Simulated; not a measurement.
# PbS: response to strain

PbS is deformed so: x and y strained by +4 %, z held. What stress and forces result, by LAPW, PAW and all-electron datasets made for the crystal?

Computed with an electronic-structure code (DFT PBE, scalar-relativistic, unless a step's input says otherwise).

1 further run of the same task is left out (set aside as unsound or not needed).

## (1) The system as given

Symmetry: Pm-3m, No. 221, cubic system. Conventional cell: a = 3.653 Å, b = 3.653 Å, c = 3.653 Å, α = 90.00°, β = 90.00°, γ = 90.00°. Around Pb (site symmetry m-3m) lie 8 S at 3.16 Å. Around S (site symmetry m-3m) lie 8 Pb at 3.16 Å.

Structure file:

```
Pb S
1.0
     3.65270    0.00000    0.00000
     0.00000    3.65270    0.00000
     0.00000    0.00000    3.65270
Pb S
1 1
Direct
  0.00000 0.00000 0.00000
  0.50000 0.50000 0.50000
```

Atoms are numbered in the order of the input: Pb1, S2.

## (2) After the deformation

Space group Pm-3m before, P4/mmm after.

## (3) LAPW, all electrons

Input file input.yaml:

```yaml
crystal:
  lattice:
    - [3.7988057422, 0.0, 0.0]
    - [0.0, 3.7988057422, 0.0]
    - [0.0, 0.0, 3.652697829]
  atoms:
    - { symbol: Pb, position: [0.0, 0.0, 0.0] }
    - { symbol: S, position: [0.5, 0.5, 0.5] }
kpoints:
  mp_grid: { grid: [11, 11, 11] }
scf:
  occupations: { method: fermi_dirac, width: 0.08 }
hamiltonian:
  xc: pbe
  pseudopotentials: { kind: all_electron, lapw: { basis_error: 0.00025 } }
output:
  forces: true
  stress: true
  eigenvalues: true
```

The log of the run (excerpt; [...] marks lines left out):

```text
LAPW: plane waves up to 6.694 Å⁻¹, error target 2.5e-4 eV per atom; small_component_spin mean_spin; S in spheres of 1.462 Å, 14 of its electrons in bands, Dirac shells []; Pb in spheres of 1.787 Å, 36 of its electrons in bands, Dirac shells []
[...]
Pseudopotentials: kind: all_electron
Pseudopotential: Pb, LAPW, valence charge 36, Koelling and Harmon's equation, gaussian nucleus
Pseudopotential: S, LAPW, valence charge 14, Koelling and Harmon's equation, gaussian nucleus
Functional definition: PBE
[...]
Crystal: 2 atoms, lattice volume = 52.712 Å³
Basis set: ecut = 170.70608688888728 eV, 255 PW (Γ), exchange–correlation at level 2
Bands: 30, of which v1, the nominal top of the filled ones, is band 25 counted from 1 (24 counted from 0)
Symmetry: 16 space group operations
Space group: P4/mmm (ITA 123), of the structure as read, at distance tolerance 3.7e-5 Å
k-points: 126 of 1331
[...]
SCF iter   1: F=—  HF=-578930.562616 eV  |F-HF|=—  |Δ(HF+E_count)|=         —  Δρ=3.65e-2  dr2=1.86e0  ethr=3.73e-3  ⟨swp⟩=2.0  Hψ=22849  notcnv=0
[...]
the basis was enlarged: its passes take 716.5 KiB over the memory plan, 1 of 1 planned eigensolver slots
[...]
SCF iter  11: F=-578929.800179 eV  HF=-578929.800179 eV  |F-HF|=2.79e-9  |Δ(HF+E_count)|=   2.64e-8  Δρ=2.20e-6  dr2=3.48e-9  ethr=2.49e-10  ⟨swp⟩=2.1  Hψ=11241  notcnv=0
[...]
SCF converged after 11 iterations
Free energy (F): -578929.800179 eV
[...]
E sigma→0 (E₀):  -578929.795529 eV
Entropy (-TS):   -0.009300 eV (-4.650 meV/atom)
Fermi energy:    10.909907 eV
[...]
--- Forces (eV/Å), atoms counted from 1 ---
  atom   1  Pb     0.00000000     0.00000000     0.00000000
  atom   2  S     -0.00000000     0.00000000     0.00000000
[...]
--- Stress (GPa, compression-positive) ---
       -4.671433       0.000000       0.000000
        0.000000      -4.671433       0.000000
        0.000000       0.000000      -1.679106
  P = ⅓ Tr σ = -3.6740 GPa (-36.740 kbar)
--- Band table (eV; the first three rows and the last of 126) ---
[...]
```

Wall time 58 s (1 thread, shared host).

Result: pressure -3.67 GPa; no gap.

## (4) Frozen-core PAW

input.yaml, as its differences from that of step 3:

```diff
@@ -14,3 +14,3 @@
   xc: pbe
-  pseudopotentials: { kind: all_electron, lapw: { basis_error: 0.00025 } }
+  pseudopotentials: { kind: paw }
 output:
@@ -19 +19,2 @@
   eigenvalues: true
+  efg: { contact_densities: true }
```

The log of the run (excerpt; [...] marks lines left out):

```text
Pb: output.efg is read without spin–orbit coupling, which moves field gradients at and beside such atoms by some per cent and up to a factor of two; PAW files take it under magnetization.noncollinear and magnetization.spin_orbit
[...]
Pseudopotentials: kind: paw
Pseudopotential: Pb, paw, valence charge 14, recommended cutoff 420 eV (normal)
Pseudopotential: S, paw, valence charge 6, recommended cutoff 420 eV (normal)
[... 1 set-up line as earlier in the session ...]
[...]
Crystal: 2 atoms, lattice volume = 52.712 Å³
Basis set: ecut = 420 eV, 1021 PW (Γ), exchange–correlation on 54×54×50 points (8 copies of the dense FFT grid, shifted against one another)
Bands: 14, of which v1, the nominal top of the filled ones, is band 10 counted from 1 (9 counted from 0)
[... 2 set-up lines as earlier in the session ...]
k-points: 126 of 1331
[...]
--- Forces (eV/Å), atoms counted from 1 ---
  atom   1  Pb    -0.00000000     0.00000000     0.00000000
  atom   2  S      0.00000000     0.00000000     0.00000000
[...]
--- Stress (GPa, compression-positive) ---
       -4.678752       0.000000       0.000000
        0.000000      -4.678752       0.000000
        0.000000       0.000000      -1.685678
  P = ⅓ Tr σ = -3.6811 GPa (-36.811 kbar)
--- PAW observables at the nuclei: V_zz in 10²¹ V/m², potentials from the cell's mean, atoms counted from 1 ---
  atom   1  Pb V_zz =    -1.503986   η = 0.0000   by run symmetry: allowed
            electrostatic potential = -17477.408845 V   contact ρ = 16532724.954396 e/Å³
  atom   2  S  V_zz =    -1.195982   η = 0.0000   by run symmetry: allowed
            electrostatic potential = -1636.626132 V   contact ρ = 19771.805621 e/Å³
--- Band table (eV; the first three rows and the last of 126) ---
  k-point 0: bands = ["-9.1013", "-9.0600", "-8.9123", "-8.9123", "-8.9115", "-4.7627", "0.9070", "6.3127", "6.3127", "6.7823", "13.2543", "13.6223", "13.7120", "13.7120"]
[...]
```

It took 12 s on 1 thread, shared host.

Read from it: pressure -3.68 GPa; no gap; Vzz Pb1 -1.50 (η = 0.00), S2 -1.20 (η = 0.00) (10²¹ V/m²).

## (5) Datasets made for this crystal

input.yaml, as its differences from that of step 4:

```diff
@@ -14,3 +14,3 @@
   xc: pbe
-  pseudopotentials: { kind: paw }
+  pseudopotentials: { kind: all_electron, datasets: crystal }
 output:
```

The log of the run (excerpt; [...] marks lines left out):

```text
[...]
Pb: output.efg is read without spin–orbit coupling, which moves field gradients at and beside such atoms by some per cent and up to a factor of two; PAW files take it under magnetization.noncollinear and magnetization.spin_orbit
[...]
[... 1 set-up line as earlier in the session ...]
Pseudopotential: Pb, paw, valence charge 14, recommended cutoff 260 eV (normal), Koelling and Harmon's equation, gaussian nucleus
Pseudopotential: S, paw, valence charge 6, recommended cutoff 260 eV (normal), Koelling and Harmon's equation, gaussian nucleus
[... 1 set-up line as earlier in the session ...]
[...]
Crystal: 2 atoms, lattice volume = 52.712 Å³
Basis set: ecut = 260 eV, 477 PW (Γ), exchange–correlation on 40×40×40 points (8 copies of the dense FFT grid, shifted against one another)
Bands: 14, of which v1, the nominal top of the filled ones, is band 10 counted from 1 (9 counted from 0)
[... 1 set-up line as earlier in the session ...]
[...]
        0.000000      -4.671150       0.000000
        0.000000       0.000000      -1.678666
  P = ⅓ Tr σ = -3.6737 GPa (-36.737 kbar)
--- PAW observables at the nuclei: V_zz in 10²¹ V/m², potentials from the cell's mean, atoms counted from 1 ---
  atom   1  Pb V_zz =    -1.488728   η = 0.0000   by run symmetry: allowed
            electrostatic potential = -17477.357787 V   contact ρ = 16521562.962487 e/Å³
  atom   2  S  V_zz =    -1.195144   η = 0.0000   by run symmetry: allowed
            electrostatic potential = -1636.559825 V   contact ρ = 19789.908842 e/Å³
--- Band table (eV; the first three rows and the last of 126) ---
  k-point 0: bands = ["-6.0843", "-6.0439", "-5.8957", "-5.8957", "-5.8956", "-1.7442", "3.9256", "9.3309", "9.3309", "9.8003", "16.2723", "16.6404", "16.7296", "16.7296"]
[...]
  guard bands above this table: 0 of the run's 14 bands, where the rule asks 2: the bands that hold charge and the lowest empty level above them stay in the table. A level can be missing at the table's top as with no guard band: raise scf.n_extra_bands
```

Run time: 24 s. Hardware: 1 thread, shared host.

Result: pressure -3.67 GPa; no gap; Vzz Pb1 -1.49 (η = 0.00), S2 -1.20 (η = 0.00) (10²¹ V/m²).

## (6) Side by side

Stress (GPa, compression positive):

```tsv
method	xx	yy	zz	yz	xz	xy
LAPW	-4.67	-4.67	-1.68	0.00	0.00	0.00
PAW	-4.68	-4.68	-1.69	0.00	0.00	0.00
crystal datasets	-4.67	-4.67	-1.68	0.00	0.00	0.00
```

| method | pressure (GPa) | Vzz Pb1 (10²¹ V/m²) | Vzz S2 (10²¹ V/m²) | SCF cycles, all passes | time |
| --- | --- | --- | --- | --- | --- |
| LAPW | -3.67 | – | – | 11 | 58 s |
| PAW | -3.68 | -1.50 | -1.20 | 8 | 12 s |
| crystal datasets | -3.67 | -1.49 | -1.20 | 9 | 24 s |

## (7) Summary of results

| quantity | value |
| --- | --- |
| pressure | LAPW -3.67, PAW -3.68, crystal datasets -3.67 GPa |
| largest shear or deviatoric stress (LAPW) | 1.99 GPa |

In words: The largest part of the stress beyond the pressure is 1.99 GPa in size, in the zz component; the atoms are carried along and not relaxed. No run of the undeformed cell stands beside it, so the pressure holds what the given cell had before the change. PAW: stress within 0.01 GPa of LAPW. Crystal datasets: stress within 0.01 GPa of LAPW. Spin-orbit coupling is left out, though the cell holds Pb; in elements this heavy it can shift bands and gaps by tenths of an eV.
